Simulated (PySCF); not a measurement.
# C₃H₁₂BN: runs on many settings, part 2 of 2

PySCF 2.14.0. Atoms count from 0.

### 5 Indirect couplings: PBE0/def2-TZVP

The job: settings as JSON, then the geometry in Å.

```
{"job": {"kind": "j", "xc": "PBE0", "basis": "def2-TZVP", "scf": {"max_cycle": 5}}, "charge": 0, "multiplicity": 1}
B     -1.888823    -0.747818     0.366912
N     -0.412649     0.086989     0.387689
C     -0.548844     1.447324    -0.232859
C      0.688836    -0.735422    -0.228791
C      2.131494    -0.169499     0.027558
H     -2.690650    -0.022054     0.949570
H     -1.686878    -1.796764     0.975656
H     -2.172729    -0.927931    -0.812533
H     -0.211276     0.200418     1.408926
H     -1.418571     1.974483     0.235800
H     -0.764006     1.324045    -1.326234
H      0.376849     2.072319    -0.100514
H      0.607493    -1.770662     0.201594
H      0.482986    -0.807035    -1.332207
H      2.304146    -0.003581     1.123603
H      2.304590     0.795427    -0.514490
H      2.890825    -0.907849    -0.335054
```

With the program's defaults for keys left out, this is: PBE0/def2-TZVP indirect spin-spin coupling, non-relativistic, gas phase.

What it wrote:

```text
final grid: 120288 points
cycle   1  E = -200.8963842053  dE = -1.126e-01  |g| = 3.969e-01  |ddm| = 2.534e+00
cycle   2  E = -200.9066597220  dE = -1.028e-02  |g| = 3.822e-01  |ddm| = 7.132e-01
cycle   3  E = -200.9458886190  dE = -3.923e-02  |g| = 6.212e-02  |ddm| = 3.080e-01
cycle   4  E = -200.9464522975  dE = -5.637e-04  |g| = 3.166e-02  |ddm| = 5.764e-02
cycle   5  E = -200.9466805128  dE = -2.282e-04  |g| = 3.538e-03  |ddm| = 2.214e-02
SCF not converged, last energy = -200.9466805128
```

Wall time 5.1 s (1 thread of AMD EPYC 9R45, shared host); peak memory 0.79 GiB.

**What went wrong.** The cap of 5 cycles ended the SCF at a gradient of 3.5e-03. Besides, the coordinates were scaled in this input. The remedy is to raise the cap, and undo the other change. Numbers printed on the way are no properties of the molecule.

### 6 Excited states and response: mPW1PW91/STO-3G

The job: settings as JSON, then the geometry in Å.

```
{"job": {"kind": "uv", "xc": "mPW1PW91", "basis": "STO-3G", "nstates": 3, "ntriplets": 0, "tda": false}, "charge": 0, "multiplicity": 1}
B     -1.833809    -0.726037     0.356225
N     -0.400630     0.084455     0.376397
C     -0.532858     1.405169    -0.226077
C      0.668773    -0.714002    -0.222127
C      2.069412    -0.164562     0.026755
H     -2.612282    -0.021412     0.921913
H     -1.637746    -1.744431     0.947239
H     -2.109446    -0.900904    -0.788867
H     -0.205122     0.194581     1.367889
H     -1.377253     1.916974     0.228932
H     -0.741753     1.285481    -1.287606
H      0.365873     2.011960    -0.097586
H      0.589799    -1.719089     0.195722
H      0.468918    -0.783529    -1.293405
H      2.237035    -0.003477     1.090877
H      2.237466     0.772259    -0.499505
H      2.806626    -0.881407    -0.325295
```

With the program's defaults for keys left out, this is: TDDFT mPW1PW91/STO-3G, vertical, gas phase, core orbitals frozen in the response.

What it wrote:

```text
coarse grid: 12848 points
cycle   1  E = -198.6808706101  dE =  2.546e-01  |g| = 2.093e-01  |ddm| = 4.565e+00
cycle   2  E = -198.6958881820  dE = -1.502e-02  |g| = 1.103e-01  |ddm| = 4.973e-01
cycle   3  E = -198.6996139816  dE = -3.726e-03  |g| = 2.631e-02  |ddm| = 1.772e-01
cycle   4  E = -198.6997976533  dE = -1.837e-04  |g| = 7.563e-03  |ddm| = 3.886e-02
cycle   5  E = -198.6998142401  dE = -1.659e-05  |g| = 1.070e-03  |ddm| = 1.041e-02
cycle   6  E = -198.6998145546  dE = -3.146e-07  |g| = 3.056e-04  |ddm| = 1.638e-03
final grid: 120288 points
cycle   7  E = -198.6844045281  dE = -7.846e-06  |g| = 2.920e-03  |ddm| = 1.195e-02
cycle   8  E = -198.6844058378  dE = -1.310e-06  |g| = 2.166e-03  |ddm| = 6.907e-03
cycle   9  E = -198.6844073000  dE = -1.462e-06  |g| = 1.693e-04  |ddm| = 2.953e-03
cycle  10  E = -198.6844073082  dE = -8.241e-09  |g| = 2.430e-05  |ddm| = 2.297e-04
cycle  11  E = -198.6844073084  dE = -1.446e-10  |g| = 8.569e-06  |ddm| = 3.805e-05
converged SCF energy = -198.6844073084

Static polarisability (au): isotropic 26.375, principal 24.326 26.261 28.537

Singlet excitations
state   eV       nm        f      main configurations
  1  12.1146    102.3   0.00316   H->L 0.89, H-1->L 0.08
  2  12.1561    102.0   0.00757   H-1->L 0.90
  3  12.9569     95.7   0.00667   H->L+1 0.99
```

Run time: 1.4 s. Hardware: 1 thread of AMD EPYC 9R45, shared host; peak memory 0.36 GiB.

In short: HOMO -5.60 eV, LUMO 7.92 eV; lowest singlet 12.11 eV.

### 7 Comparing the runs: electronic excitations

Excitations and ground-state properties, with basis size and wall time:

```tsv
run	lowest singlet (eV)	brightest (eV)	f	gap (eV)	α (Å³)	μ (D)	functions	time
PBE0/def2-SVPD	6.84	7.97	0.042	7.87	9.60	5.29	196	11 s
mPW1PW91/STO-3G	12.11	12.16	0.008	13.53	3.91	5.86	37	1.4 s
```

### 8 Summary of results

The summary covers parts 1 to 2.

```
                                                              quantity                                            value
                                ¹³C shifts against TMS (PBE0/pcSseg-1)                             52.1, 39.5, 15.3 ppm
¹H shifts against TMS (PBE0/pcSseg-1, means over atoms taken as alike)           3.29, 2.52, 2.38, 2.12, 1.97, 1.12 ppm
                           ¹¹B shifts against BF3·OEt2 (PBE0/pcSseg-1)                                        -18.0 ppm
                                ¹⁵N shifts against NH3 (PBE0/pcSseg-1)                                         64.5 ppm
                                       lowest singlet (PBE0/def2-SVPD)                      6.84 eV (181 nm), f = 0.017
                              brightest single state of those computed                      state 5, 7.97 eV, f = 0.042
                                                        lowest triplet                                          6.73 eV
                        largest coupling of the table (PBE0/def2-TZVP)                         ¹J(C,H) C3–H12, 133.4 Hz
                                           range of the lowest singlet                                 6.84 to 12.11 eV
                                         property runs in this session  5, of which 1 failed and 1 gave unsound results
```

In words: Single values in the summary come from the first sound run of each kind (PBE0/pcSseg-1; PBE0/def2-SVPD; PBE0/def2-TZVP), which need not be the best level. The most deshielded carbon is C3 (sp3 CH2 bonded to N), at 52.1 ppm: pulled downfield by the heteroatom. The lowest singlet, at 6.84 eV, is HOMO→LUMO 0.93 and is weak; of the 6 states computed, the strongest absorption comes from state 5 at 7.97 eV (the last state computed absorbs too, and its partners may lie past the list). The lowest triplet lies 0.10 eV below the lowest singlet (triplets in Tamm-Dancoff, singlets in full TDDFT). At PBE0/def2-SVPD, states above −ε(HOMO) (7.65 eV) lie where TDDFT describes them poorly and they hang on the basis; the brightest is among them. Of the pairs tabulated at PBE0/def2-TZVP, C3–H12 couples most strongly (133.4 Hz; Fermi contact 132.0 Hz). Couplings across rotatable bonds belong to this one conformer; where others are populated, the observed values are averages. The lowest singlet runs from 6.84 eV (PBE0/def2-SVPD) to 12.11 eV (mPW1PW91/STO-3G), while the orbital gap spans 7.87 to 13.53 eV. A minimal basis can't describe excited states, so its value is no measure of the functional. The lowest state need not be the same one in every run. The runs solved for a few states only, so the brightest column depends on that window. Couplings from bases without tight functions are rough.
